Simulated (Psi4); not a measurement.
**wB97M-V/def2-TZVP run of SiH3Br (SMILES [SiH3]Br)**

What is the vertical ionisation energy of SiH3Br at wB97M-V/def2-TZVP? 

The calculation is run with Psi4 1.11.

1 further run of the same task is left out (set aside as unsound or not needed).

### 1 The structure to begin with

The species is SiH3Br (5 atoms), meant as a singlet with charge 0. SMILES: `[SiH3]Br`. Geometry: relaxed at PBE0-D4/def2-TZVP.

Bond lengths: Si1–Br2 2.219 Å, Si1–H3 1.481 Å, Si1–H4 1.481 Å, Si1–H5 1.481 Å. Angles: Br2–Si1–H3 108.4°, Br2–Si1–H4 108.4°, Br2–Si1–H5 108.4°, H3–Si1–H4 110.5°, H3–Si1–H5 110.5°, H4–Si1–H5 110.5°.

### 2 A single-point energy at wB97M-V/def2-TZVP

input.inp

```
memory 2.2 GB

molecule molecule1 {
  Si
  Br 1 2.219274
  H 1 1.480573 2 108.39399
  H 1 1.480568 3 110.52685 2 118.65793
  H 1 1.480568 4 110.52754 3 -122.68346
  symmetry c1
  no_reorient
  no_com
}

set puream true
set e_convergence 1e-09
set d_convergence 1e-08
set scf_type pk
set dft_radial_points 99
set dft_spherical_points 590

energy_value, wavefunction = energy('wb97m-v/def2-TZVP', return_wfn=True)
```

The run is started by

```
psi4 input.inp input.out -n 1
```

input.out:

```text
[...]
  Running in c1 symmetry.
[...]
  Nuclear repulsion =  150.830256526786201
[...]
  Multiplicity = 1
[...]
  Nalpha       = 26
  Nbeta        = 26
[...]
    Number of basis functions: 103
[...]
   @RKS iter   1: -2865.03227919947267   -1.52160e+00   1.39138e-02 DIIS/ADIIS
[...]
   @RKS iter  10: -2865.31919501413586   -1.50067e-11   7.68997e-09 DIIS
[...]
    Orbital Energies [Eh]
    ---------------------
    Doubly Occupied:
       1A   -483.501142     2A    -66.446380     3A    -62.807203
       4A    -56.493440     5A    -56.491499     6A    -56.491499
       7A     -8.890555     8A     -6.673896     9A     -6.666973
      10A     -6.666973    11A     -5.479454    12A     -3.795025
      13A     -3.791866    14A     -3.791866    15A     -2.755537
      16A     -2.753370    17A     -2.753370    18A     -2.747890
      19A     -2.747889    20A     -0.901018    21A     -0.662642
      22A     -0.477992    23A     -0.477990    24A     -0.462496
      25A     -0.393053    26A     -0.393053
[...]
  @RKS Final Energy: -2865.31919501413586
   => Energetics <=
    Nuclear Repulsion Energy =            150.8302565267862008
    One-Electron Energy =               -4285.9968751768192305
    Two-Electron Energy =                1359.2465038109687612
    DFT Exchange-Correlation Energy =     -89.6155776597970970
    Empirical Dispersion Energy =           0.0000000000000000
    VV10 Nonlocal Energy =                  0.2164974847259894
    Total Energy =                      -2865.3191950141358575
[...]
 Multipole Moments:
 ------------------------------------------------------------------------------------
     Multipole            Electronic (a.u.)      Nuclear  (a.u.)        Total (a.u.)
 ------------------------------------------------------------------------------------
 L = 1.  Multiply by 2.5417464519 to convert [e a0] to [Debye]
 Dipole X            :          0.0000065           -0.0000014            0.0000051
 Dipole Y            :         -0.0000212            0.0000071           -0.0000140
 Dipole Z            :         10.6592570          -11.1759563           -0.5166993
 Magnitude           :                                                    0.5166993
[...]
```

Wall time 35 s (1 thread of AMD EPYC 9R45 (Zen 5), shared host); peak memory 1.1 GiB.

### 3 The doublet cation, same level

job.json

```json
{
  "schema_name": "qcschema_input",
  "schema_version": 1,
  "molecule": {
    "schema_name": "qcschema_molecule",
    "schema_version": 2,
    "symbols": ["Si", "Br", "H", "H", "H"],
    "geometry": [-0.27858343, 0.10601364, -0.08167396, 3.5017003, -1.33250258, 1.02659372, -2.01170795, -0.1987425, 2.09353309, -1.18211818, -1.3820512, -2.27196103, -0.02930965, 2.80730154, -0.76649181],
    "molecular_charge": 1,
    "molecular_multiplicity": 2,
    "fix_symmetry": "c1"
  },
  "driver": "energy",
  "model": {
    "method": "wb97m-v",
    "basis": "def2-TZVP"
  },
  "keywords": {
    "reference": "uks",
    "puream": true,
    "e_convergence": 1e-09,
    "d_convergence": 1e-08,
    "scf_type": "pk",
    "dft_radial_points": 99,
    "dft_spherical_points": 590,
    "maxiter": 100
  }
}
```

The run is started by

```
psi4 --qcschema job.json -n 1 --memory 2200MB
```

stdout:

```text
[...]
  Running in c1 symmetry.
[...]
  Nuclear repulsion =  150.830234156894988
[...]
  Multiplicity = 2
[...]
  Nalpha       = 26
  Nbeta        = 25
[...]
    Number of basis functions: 103
[...]
   @UKS iter   1: -2864.67318364944140   -1.16251e+00   1.31763e-02 ADIIS/DIIS
[...]
   @UKS iter  53: -2864.91676050901242   -2.59206e-11   1.06264e-09 DIIS
[...]
   @S^2 Observed:                7.545762064E-01
[...]
    Orbital Energies [Eh]
    ---------------------
    Alpha Occupied:
       1A   -483.834962     2A    -66.667463     3A    -63.138134
       4A    -56.828178     5A    -56.822977     6A    -56.821095
       7A     -9.220959     8A     -7.010842     9A     -6.997814
      10A     -6.991050    11A     -5.702535    12A     -4.019246
      13A     -4.014591    14A     -4.013461    15A     -3.090813
      16A     -3.088758    17A     -3.083363    18A     -3.073989
      19A     -3.073610    20A     -1.216819    21A     -0.895616
      22A     -0.748663    23A     -0.733268    24A     -0.717296
      25A     -0.671384    26A     -0.650654
    Alpha Virtual:
[...]
  @UKS Final Energy: -2864.91676050901242
   => Energetics <=
    Nuclear Repulsion Energy =            150.8302341568949885
    One-Electron Energy =               -4270.9155922287791327
    Two-Electron Energy =                1344.4178152729257363
    DFT Exchange-Correlation Energy =     -89.4632182105115135
    Empirical Dispersion Energy =           0.0000000000000000
    VV10 Nonlocal Energy =                  0.2140005004571900
    Total Energy =                      -2864.9167605090128745
[...]
 Multipole Moments:
 ------------------------------------------------------------------------------------
     Multipole            Electronic (a.u.)      Nuclear  (a.u.)        Total (a.u.)
 ------------------------------------------------------------------------------------
 L = 1.  Multiply by 2.5417464519 to convert [e a0] to [Debye]
 Dipole X            :          9.1919156          -10.0739417           -0.8820261
 Dipole Y            :         -3.5309326            3.8334458            0.3025132
 Dipole Z            :          2.7856746           -2.9533757           -0.1677010
 Magnitude           :                                                    0.9474217
[...]
```

The result, in JSON:

```text
{
 "driver": "energy",
 "model": {
  "method": "wb97m-v",
  "basis": "def2-TZVP"
 },
 "success": true,
 "return_result": -2864.9167605090124,
 "properties": {
  "calcinfo_nbasis": 103,
  "calcinfo_nmo": 103,
  "calcinfo_nalpha": 26,
  "calcinfo_nbeta": 25,
  "calcinfo_natom": 5,
  "nuclear_repulsion_energy": 150.830234156895,
  "return_energy": -2864.9167605090124,
  "scf_one_electron_energy": -4270.915592228779,
  "scf_two_electron_energy": 1344.4178152729257,
  "scf_vv10_energy": 0.21400050045719002,
  "scf_xc_energy": -89.46321821051151,
  "scf_dipole_moment": [-0.8820260802462343, 0.30251316669464945, -0.16770103026951144],
  "scf_total_energy": -2864.9167605090124,
  "scf_iterations": 53
 }
}
```

It took 3.4 min on 1 thread of AMD EPYC 9R45 (Zen 5), shared host; peak memory 1.1 GiB.

### 4 What came out

At wB97M-V/def2-TZVP:

| quantity | value |
| --- | --- |
| singlet SiH3Br: total energy | -2865.31920 Eh |
| singlet SiH3Br: dipole moment | 1.31 D |
| singlet SiH3Br: HOMO energy | -10.70 eV |
| singlet SiH3Br: LUMO energy | 1.44 eV |
| singlet SiH3Br: HOMO–LUMO gap | 12.13 eV |
| doublet cation: total energy | -2864.91676 Eh |
| doublet cation: HOMO energy (highest over α and β) | -17.47 eV |
| doublet cation: LUMO energy (lowest over α and β) | -11.16 eV |
| doublet cation: ⟨S²⟩ | 0.755 |
| vertical ionisation energy (to the doublet cation) | 10.951 eV |

What this shows: The vertical ionisation energy comes to 10.95 eV (1057 kJ/mol). −ε(HOMO) before ionisation, 10.70 eV, is 0.26 eV below this ionisation energy.
